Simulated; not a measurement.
# HoN (CsCl type): electronic structure

What is the electronic structure of HoN (CsCl type) at the cell found before? The start comes from a prototype table, not from a measured structure.

Method: DFT r²SCAN, scalar-relativistic, plane waves, PAW.

## Step 1: The structure to begin with

Symmetry: Pm-3m, No. 221, cubic system. The conventional cell has a = 2.963 Å, b = 2.963 Å, c = 2.963 Å, α = 90.00°, β = 90.00°, γ = 90.00°. Around Ho (site symmetry m-3m) lie 8 N at 2.57 Å. N (site symmetry m-3m) is surrounded by 8 Ho at 2.57 Å.

Coordinates:

```cif
data_structure
_symmetry_space_group_name_H-M 'Pm-3m'
_symmetry_Int_Tables_number 221
_cell_length_a 2.9626
_cell_length_b 2.9626
_cell_length_c 2.9626
_cell_angle_alpha 90.000
_cell_angle_beta 90.000
_cell_angle_gamma 90.000
_cell_volume 26.00
loop_
_atom_site_label
_atom_site_type_symbol
_atom_site_symmetry_multiplicity
_atom_site_Wyckoff_symbol
_atom_site_fract_x
_atom_site_fract_y
_atom_site_fract_z
_atom_site_occupancy
Ho1 Ho 1 a 0.00000 0.00000 0.00000 1
N1 N 1 b 0.50000 0.50000 0.50000 1
```

The moments start at Ho 4.27 μB.

## Step 2: Bands and density of states at the final cell

The input, input.yaml:

```yaml
crystal:
  lattice:
    - [2.9626412848, 0.0, 0.0]
    - [0.0, 2.9626412848, 0.0]
    - [0.0, 0.0, 2.9626412848]
  atoms:
    - { symbol: Ho, position: [0.0, 0.0, 0.0], spin: 4.27 }
    - { symbol: "N", position: [0.5, 0.5, 0.5] }
basis:
  ecutwfc: 500
  ecutrho_ratio: 4
kpoints:
  mp_grid: { grid: [12, 12, 12] }
  band_path:
    path:
      - [[0.0, 0.0, 0.0], [0.0, 0.5, 0.0], [0.5, 0.5, 0.0], [0.0, 0.0, 0.0], [0.5, 0.5, 0.5], [0.0, 0.5, 0.0]]
      - [[0.5, 0.5, 0.5], [0.5, 0.5, 0.0]]
    npoints: 14
hamiltonian:
  xc: r2scan
scf:
  occupations: { method: gaussian, width: 0.05 }
  n_extra_bands: 15
output:
  forces: true
  stress: true
  eigenvalues: true
  populations: true
  hubbard: { sites: [{ species: Ho, l: f }] }
  dos: { projected: true, de: 0.02 }
  bader: true
  write_density: true
  write_potential: true
  elf: true
  volumetric_format: npy
magnetization:
  spin_polarized: true
checkpoint:
  read: start.run
  write: ck
  compress: false
  write_wavefunctions: false
  write_every: 100000
```

It reads its starting density from start.run, saved by an earlier run on this cell.

Command:

```bash
$ dft run input.yaml --threads 2 --pin off --max-ram 2662MiB --backend cpu --events-out ev --progress --plain --runs-dir out
```

Output:

```text
checkpoint.read: the saved state is not known to keep all of this run's symmetry; the run is made under 24 of its 48 symmetry operations, on 119 k-points of its mesh in the place of 84
Warning: RAYON_NUM_THREADS=2 ignored (pool sized by the plan → 2); use --threads N
Ho: projections on atomic orbitals take those of the free atom [Kr 4d10] 4f11 5s2 5p6 5d0 6s2, of charge +0.00 (hamiltonian.pseudopotentials.projection_atoms); the dataset's partial waves leave at most 4.5e-4 of an orbital's norm unspanned inside its sphere
scf.n_extra_bands = 15 over 13 filled bands (N_el = 26.0): the run solves 28 bands
Engine: dft, aarch64-unknown-linux-gnu
Pseudopotentials: kind: paw
Pseudopotential: Ho, paw, valence charge 21, recommended cutoff 500 eV (meta_gga), Ho.paw
Pseudopotential: N, paw, valence charge 5, recommended cutoff 500 eV (meta_gga), N.paw
Functional definition: r2SCAN
  parameter k0 = 0.174
  parameter k1 = 0.065
  parameter a1 = 4.9479
  exchange = r2scan_x(k0 = k0, k1 = k1, a1 = a1)
  correlation = r2scan_c
Crystal: 2 atoms, lattice volume = 26.004 Å³
Basis set: ecut = 500 eV, 691 PW (Γ), exchange–correlation on 96×96×96 points (64 copies of the dense FFT grid, shifted against one another)
Bands: 28, of which v1, the nominal top of the filled ones, is band 13 counted from 1 (12 counted from 0)
Symmetry: 24 space group operations
k-points: 119 of 1728
Non-local potential: Ho, projectors of the file, l = 0: 3, l = 1: 2, l = 2: 2, l = 3: 3
Non-local potential: N, projectors of the file, l = 0: 2, l = 1: 2, l = 2: 1
PAW form: soft (Blöchl's): semilocal exchange-correlation on the pseudo side does not see the compensation charge
PAW frozen core: Ho, regenerated for the run's functional (the file was generated under x = pbe(κ = 0.804, μ = 0.2195149727645171), c = pbe(β = 0.06672455060314922))
PAW frozen core: N, regenerated for the run's functional (the file was generated under x = pbe(κ = 0.804, μ = 0.2195149727645171), c = pbe(β = 0.06672455060314922))
PAW one-centre angular grid: Ho, 2702 points (default); XC on 160 Gauss nodes
PAW one-centre angular grid: N, 302 points (default); XC on 160 Gauss nodes
Initial density: read from a saved state, or passed on in memory by an earlier SCF of this step, an earlier step, the calling program or the single point that the run made first
Stability of the state it starts from, as read at its close in the collinear treatment: not read negative (lowest Ritz value 0.17 of the free energy's curvature over one without interaction, by its minimisation under the symmetry group of the SCF that read it); nothing settles its magnetic order
Starting moments: Σ|m| = 4.27 μB on 1 of 2 sites; this step starts from the density that it was given
Initial wavefunctions: pseudopotential atomic-orbital guess
Functional: x = r2scan, c = r2scan; τ floored in thin density (d = 2e-4 eV/Å³)
iter 1 solved again at ethr=2.01e-8 eV; its pass at ethr=3.10e-3 eV (dr2=5.23e-6 eV) is discarded
SCF iter   1: F=—  HF=-11718.890311 eV  |F-HF|=—  |Δ(HF+E_count)|=         —  Δρ=2.48e-6 (↑9.40e-7 ↓2.48e-6)  dr2=2.72e-9  dr2_τ=6.15e-11  dr2_m=2.99e-10  M=3.994 μB ∫|m|=4.006 μB  β_m=1.20  ethr=2.01e-8  ⟨swp⟩=4.3  Hψ=52817  notcnv=0
preconditioner: auto → none  [metal: Δε(μ)=0.008 eV  Ē_g=22.464 eV  σ=0.050 eV  W_gap=0.09  n_scr=6 (ndim 8)  ℏωp=35.7 eV  f_vac=0.000  D(μ)=0.17/eV (n_scr^D=0)]
SCF iter   2: F=-11718.890311 eV  HF=-11718.890311 eV  |F-HF|=1.85e-9  |Δ(HF+E_count)|=   2.08e-7  Δρ=2.10e-6 (↑6.59e-7 ↓2.10e-6)  dr2=1.84e-9  dr2_τ=7.43e-11  dr2_m=2.32e-10  M=3.994 μB ∫|m|=4.006 μB  ethr=1.05e-11  ⟨swp⟩=10.1  Hψ=39402  notcnv=0
SCF 1 converged in 2 iterations: F = -11718.890311 eV  dr2 = 1.84e-9
Symmetry: 6 space group operations
k-points: 294 of 1728
Initial wavefunctions: those read from a saved state, or passed on in memory by an earlier step or the calling program
iter 1 solved again at ethr=7.09e-12 eV; its pass at ethr=3.85e-6 eV (dr2=1.84e-9 eV) is discarded
SCF iter   1: F=—  HF=-11718.890311 eV  |F-HF|=—  |Δ(HF+E_count)|=         —  Δρ=2.10e-6 (↑6.59e-7 ↓2.10e-6)  dr2=1.84e-9  dr2_τ=7.43e-11  dr2_m=2.32e-10  M=3.994 μB ∫|m|=4.006 μB  ethr=7.09e-12  ⟨swp⟩=1.0  Hψ=75820  notcnv=0
SCF iter   2: F=-11718.890310 eV  HF=-11718.890310 eV  |F-HF|=1.65e-8  |Δ(HF+E_count)|=   9.71e-7  Δρ=1.18e-5 (↑7.07e-6 ↓1.18e-5)  dr2=3.11e-8  dr2_τ=5.71e-10  dr2_m=4.70e-9  M=3.994 μB ∫|m|=4.006 μB  ethr=3.85e-10  ⟨swp⟩=3.0  Hψ=67438  notcnv=0
an SCF along what the orbitals of the run's state read of its open shells (or to have them read: on a GPU, or by another smearing), with 42 of the crystal's symmetry operations given up (294 k-points in place of 84), reached no lower state that the run goes on to. This is no proof of a minimum
this state was not tested for a lower state beside it, because the mixer in use, unlike msr1, does not test its closes by its own steps (another_mixer; see scf.mixing.algorithm and scf.lower_state_search)
NSCF: frozen V_eff on 86 k-points
SCF converged after 2 iterations
Magnetization: 3.9937 μB (14.9969 up, 11.0031 down)
Absolute magnetization: 3.9972 μB (∫|ρ↑−ρ↓|, with the PAW one-centre terms)
Spin contamination: 0.0123 ħ² per cell (⟨S²⟩ above its minimum at these occupations)
Per-site moments (μB) at R_I (Å): [(3.8824735241652566, 1.0583605786616643), (0.065435680544083, 1.0583605786616643)]
Free energy (F): -11718.890311 eV
Harris-Foulkes:  -11718.890311 eV  (|F-HF|=1.85e-9)
Internal energy: -11718.890097 eV  (E = F + TS)
E sigma→0 (E₀):  -11718.890204 eV
Entropy (-TS):   -0.000214 eV (-0.107 meV/atom)
Fermi energy:    17.869668 eV
--- Per-component energies (eV) ---
  E_band       = 141.268201
  E_kinetic    = 508.553527
  E_local      = -3244.055267  (includes V_loc(G=0)·N_el)
  E_nonlocal   = 650.291460
  E_hartree    = 1378.318403
  E_xc         = -252.569867
  E_vxc        = -340.861706  (∫ρ·V_xc dr)
  E_paw        = -7137.531660  (= ΣΔE_a)
  E_vpaw       = -208.298024  (= ΣTr[D̂ρ^β])
  E_aug_tail   = 0.000045  (compensation charges beyond the density's cutoff)
  E_vtau       = 19.003352  (kinetic-family band-sum trace: ∫τ·v_τ [+ j·A + Jᵃ·Aᵃ] dr)
  E_ewald      = -3622.430944
  E_core_change = 0.534207  (= ΣΔE_core)
  E_smearing   = -0.000214  (= −TS)
  E_closure    = 0.000000  (closes the sum)
  Σ components = -11718.890311   (vs F -11718.890311, Δ=0.00e0)
--- Forces (eV/Å), atoms counted from 1 ---
  atom   1  Ho    -0.00000000     0.00000000     0.00000000
  atom   2  N      0.00000000     0.00000000     0.00000000
  max |Σ_I F_I| component: 3.84e-29 eV/Å
--- Stress (GPa, compression-positive) ---
        0.001236       0.000000       0.000000
        0.000000       0.001236       0.000000
        0.000000       0.000000       0.001236
  P = ⅓ Tr σ = 0.0012 GPa (0.012 kbar)
--- Band table (eV; the first three rows and the last of 238) ---
  k-point 0 ↑: bands = ["-32.8593", "-6.2927", "-6.2927", "-6.2927", "2.7984", "12.7745", "12.7745", "12.7745", "13.0105", "13.9835", "13.9835", "13.9835", "17.3204", "17.3204", "17.8383", "17.8383", "17.8383", "22.8915", "25.8445", "25.8445", "25.8445", "36.7994", "36.7994", "40.4119", "40.4119", "40.4119", "40.6955", "40.6955"]
  k-point 1 ↑: bands = ["-32.8502", "-6.4232", "-6.2815", "-6.2815", "2.9237", "12.7590", "12.7777", "12.7837", "13.0079", "13.9669", "13.9871", "13.9926", "16.6858", "17.3901", "17.7328", "17.7351", "18.4054", "23.3045", "25.8439", "25.8442", "25.8847", "35.6516", "36.9615", "39.9530", "40.0065", "40.2153", "41.0745", "41.1281"]
  k-point 2 ↑: bands = ["-32.8255", "-6.7632", "-6.2508", "-6.2506", "3.2609", "12.7210", "12.7865", "12.8103", "13.0007", "13.9219", "13.9970", "14.0197", "15.6123", "17.4459", "17.4535", "17.5864", "19.5188", "24.2615", "25.8619", "25.8631", "25.9966", "33.7956", "37.2130", "38.8657", "38.9250", "39.9213", "42.3638", "42.4198"]
  k-point 118 ↓: bands = ["-30.3825", "-5.9275", "-5.9275", "-5.9275", "5.2632", "12.7355", "12.7355", "12.7355", "15.8744", "15.8744", "15.8744", "18.5862", "19.1266", "19.1266", "19.1266", "27.1830", "27.1830", "27.1830", "29.9115", "29.9115", "30.6983", "30.6983", "30.6983", "40.8252", "44.9187", "44.9187", "44.9187", "45.4017"]
--- Löwdin populations: 2 sites ---
  site symbol       q [e]    m [muB]
     0     Ho     20.3573     3.8633
     1      N      5.5722     0.1052
  spilling = 0.002714 (of n_electrons = 26.000000)
--- Bader charges: 2 sites ---
  site symbol  charge [e]  shift [e]    m [muB]
     0     Ho      1.7785     0.0014     3.9149
     1      N     -1.7785     0.0014     0.0789
  estimated error of the sums over rays = 2.9e-4 e
--- Occupation matrices: 1 shell (Löwdin-built; ε = 2.00e-2, provisional) ---
  Ho0 f_4F: site group Oh (m-3m)
  Ho0 f_4F up     Tr n = 6.9746  λ = 0.996 0.996 0.996 0.996 0.997 0.997 0.997  [7× z3 0.14 (T1u 0.43) T1u(0.43)]
  Ho0 f_4F dn     Tr n = 3.2012  λ = 0.024 0.024 0.024 0.140 0.997 0.997 0.997  [3× y(3x2-y2) 0.33 (T1u 0.61) T1u(0.61) | xyz 1.00 (A2u 1.00) A2u(1.00) | 3× yz2 0.33 (T2u 0.61) T2u(0.61)]
  Tr n, λ and their labels are of the run-group-symmetrised matrices; stabiliser: 24 of 96 elements of G0×{1,Θ} (closed), max defect 4.8e-15 at τ = 4.2e-3
```

Caution: an open 4f shell can settle in several states, and this one may not be the lowest; forces, stress and fits on open 4f magnets are not reliable in this version.

It took 65 s on 2 threads of Arm Neoverse V2, shared host; peak memory 1.3 GiB.

Read off: volume 13.002 Å³/atom, pressure 0.00 GPa, metallic, spin moments in the atoms' spheres Ho 3.88; N 0.07 μB.

From the band file, the three levels under and over the Fermi level at the path's corners (eV, zero at the Fermi level):

```csv
point,filled,empty
Γ ↑,-0.03 -0.03 -0.03,5.02
X ↑,-3.68 -1.59 -1.58,0.65 6.90
M ↑,-3.68 -2.33 -2.22,0.35 0.84 3.63
R ↑,-3.77 -3.77 -3.77,
Γ ↓,-0.26 -0.07 -0.07,0.67 1.71 1.71
X ↓,-1.90 -1.39 -1.38,0.59 0.97 1.20
M ↓,-1.88 -1.42 -0.80,1.24 1.25 1.40
R ↓,-2.00 -2.00 -2.00,0.72 1.26 1.26
```

Empty levels over 7.0 eV, where the set of bands solved is no longer complete, are left out.

Bands that cross the Fermi level on the path (counted from 0), with the number of crossings: 14 ↑: 3, 15 ↑: 3, 16 ↑: 3, 11 ↓: 3, 12 ↓: 3.

The density of states, summed over windows 1 eV wide (Fermi level at zero):

```csv
from,to,up,down,Ho 4f,Ho 5d,N 2p
-7,-6,0.00,0.00,0.00,0.00,0.00
-6,-5,2.01,0.01,1.86,0.05,0.09
-5,-4,3.02,0.33,2.55,0.28,0.46
-4,-3,3.04,0.93,2.58,0.39,0.88
-3,-2,0.69,1.40,1.02,0.23,0.77
-2,-1,0.68,2.87,2.03,0.30,1.13
-1,0,0.55,0.46,0.11,0.13,0.74
0,1,0.14,0.91,0.76,0.20,0.07
1,2,0.42,3.28,2.93,0.58,0.15
2,3,0.27,0.46,0.06,0.57,0.06
3,4,0.18,0.23,0.02,0.33,0.04
4,5,0.48,0.23,0.01,0.51,0.05
5,6,0.93,0.68,0.01,1.16,0.12
```

The projection uses the shells of the potentials' files: it has no valence p orbitals on Ho, so such weight is missing from the shares.

The shells' filling, with natural orbitals sorted by occupation:

```csv
shell,channel,electrons,over 0.8,0.2 to 0.8,under 0.2
Ho 4f (atom 1),up,6.97,7,0,0
Ho 4f (atom 1),down,3.20,3,0,4
```

Spin moments on the atoms, as numbers (without spin–orbit coupling a common turn of all moments is arbitrary):

```csv
atom,x (μB),y (μB),z (μB)
Ho1,0.00,0.00,3.88
```

Density in a lattice plane of the grid's cell (edges 2.96 and 2.96 Å, at 0.000 of the third edge), which holds Ho.

Ten even steps from '0' (0.13 e/Å³) to '9' (31.72 e/Å³):
```
876421000000000000012467
654321000000000000012345
332110000000000000001123
111000000000000000000011
000000000000000000000000
000000000000000000000000
000000000000000000000000
000000000000000000000000
000000000000000000000000
000000000000000000000000
000000000000000000000000
000000000000000000000000
000000000000000000000000
000000000000000000000000
000000000000000000000000
111000000000000000000011
332110000000000000001123
654321000000000000012345
876421000000000000012467
987431000000000000013478
```
Columns run along the first of these edges and rows up along the second, over one cell in 24 and 20 even steps from the bottom left corner. Atoms in the plane (fractional): Ho at (0.00, 0.00).

ELF in the same plane.

Ten even steps from ' ' (0.03) to '@' (0.81):
```
++**##@@@@@@@@##==::          ::==##@@@@@@@@##**
##%%@@@@@@@@%%##==::          ::==##%%@@@@@@@@%%
@@@@@@@@@@@@%%**--..          ..--**%%@@@@@@@@@@
@@@@@@@@%%%%**==::..          ..::==**%%%%@@@@@@
@@%%%%##**++--::..              ..::--++**##%%%%
****++==--::....                  ....::--==++**
==----::..                              ..::----
..                  ..........                  
                  ..............                
                  ..............                
                  ..............                
..                  ..........                  
==----::..                              ..::----
****++==--::....                  ....::--==++**
@@%%%%##**++--::..              ..::--++**##%%%%
@@@@@@@@%%%%**==::..          ..::==**%%%%@@@@@@
@@@@@@@@@@@@%%**--..          ..--**%%@@@@@@@@@@
##%%@@@@@@@@%%##==::          ::==##%%@@@@@@@@%%
++**##@@@@@@@@##==::          ::==##@@@@@@@@##**
--++**@@@@@@@@##++::          ::++##@@@@@@@@**++
```
Columns run along the first of these edges and rows up along the second, over one cell in 24 and 20 even steps from the bottom left corner. Atoms in the plane (fractional): Ho at (0.00, 0.00).

Both are smooth fields of the valence electrons: close to the nuclei they are not physical.

Spin density (up less down) in a lattice plane of the grid's cell (edges 2.96 and 2.96 Å, at 0.000 of the third edge), which holds Ho.

Ten even steps from ' ' (-0.02 e/Å³) to '@' (12.16 e/Å³):
```
%%**++--..                              ..--++**
++==--::..                              ..::--==
::::....                                  ....::
                                                
                                                
                                                
                                                
                                                
                                                
                                                
                                                
                                                
                                                
                                                
                                                
                                                
::::....                                  ....::
++==--::..                              ..::--==
%%**++--..                              ..--++**
@@%%**--::                              ::--**%%
```
Columns run along the first of these edges and rows up along the second, over one cell in 24 and 20 even steps from the bottom left corner. Atoms in the plane (fractional): Ho at (0.00, 0.00).

Outside the cores ELF peaks at 0.83 in the shell around N, 0.7 Å from N.

ELF in the plane through atom 1 (Ho) and two of its nearest N neighbours, 7.2 Å on a side, that atom in the middle and its first bond to the right.

Values, 10 rows by 13 columns:
```
0.13 0.07 0.04 0.14 0.15 0.27 0.13 0.35 0.19 0.12 0.04 0.08 0.14
0.80 0.14 0.69 0.77 0.80 0.14 0.69 0.72 0.75 0.62 0.25 0.80 0.77
0.78 0.14 0.70 0.77 0.78 0.14 0.70 0.75 0.78 0.58 0.23 0.81 0.79
0.17 0.26 0.24 0.13 0.07 0.06 0.13 0.20 0.28 0.15 0.31 0.17 0.12
0.45 0.79 0.69 0.76 0.12 0.75 0.76 0.75 0.12 0.75 0.67 0.79 0.47
0.47 0.79 0.67 0.75 0.12 0.75 0.76 0.75 0.12 0.76 0.69 0.79 0.45
0.12 0.17 0.31 0.15 0.28 0.20 0.13 0.06 0.07 0.13 0.24 0.26 0.17
0.79 0.81 0.23 0.58 0.78 0.75 0.70 0.14 0.78 0.77 0.70 0.14 0.78
0.77 0.80 0.25 0.62 0.75 0.72 0.69 0.14 0.80 0.77 0.69 0.14 0.80
0.14 0.08 0.04 0.12 0.19 0.35 0.13 0.27 0.15 0.14 0.04 0.07 0.13
```
Atoms in the plane (Å from the middle): N (0.9, 2.4), N (2.6, 0.0), Ho (3.4, 2.4), N (-2.6, 0.0), N (-0.9, -2.4), Ho (-1.7, 2.4), Ho (0.0, 0.0), Ho (1.7, -2.4), Ho (-3.4, -2.4).

## Step 3: Summary of results

| quantity | value |
| --- | --- |
| pressure | 0.00 GPa |
| gap | none (metal) |
| states at the Fermi level | about 0.17 (mean within 0.5 eV; 0.088 at the level itself) per eV per cell |
| spin moments in spheres | Ho 3.88; N 0.07 μB |
| Bader charges | Ho +1.78; N -1.78 e |
| highest ELF outside the cores | 0.83, about 0.7 Å from N |

**Reading.** Only this one magnetic order is considered here. There is no gap at this level of theory, though with only 0.1 states per eV per cell at the Fermi level; the largest share of the states at the Fermi level is N 2p (61 % of the projected weight, then Ho 5d with 36 %). The Bader partition leaves Ho most positive, at +1.78 e. No U or exact exchange acts on the open f shell of Ho, so the metal holds for this level alone. Spin–orbit coupling is left out, though the cell holds Ho; it splits the 4f levels.
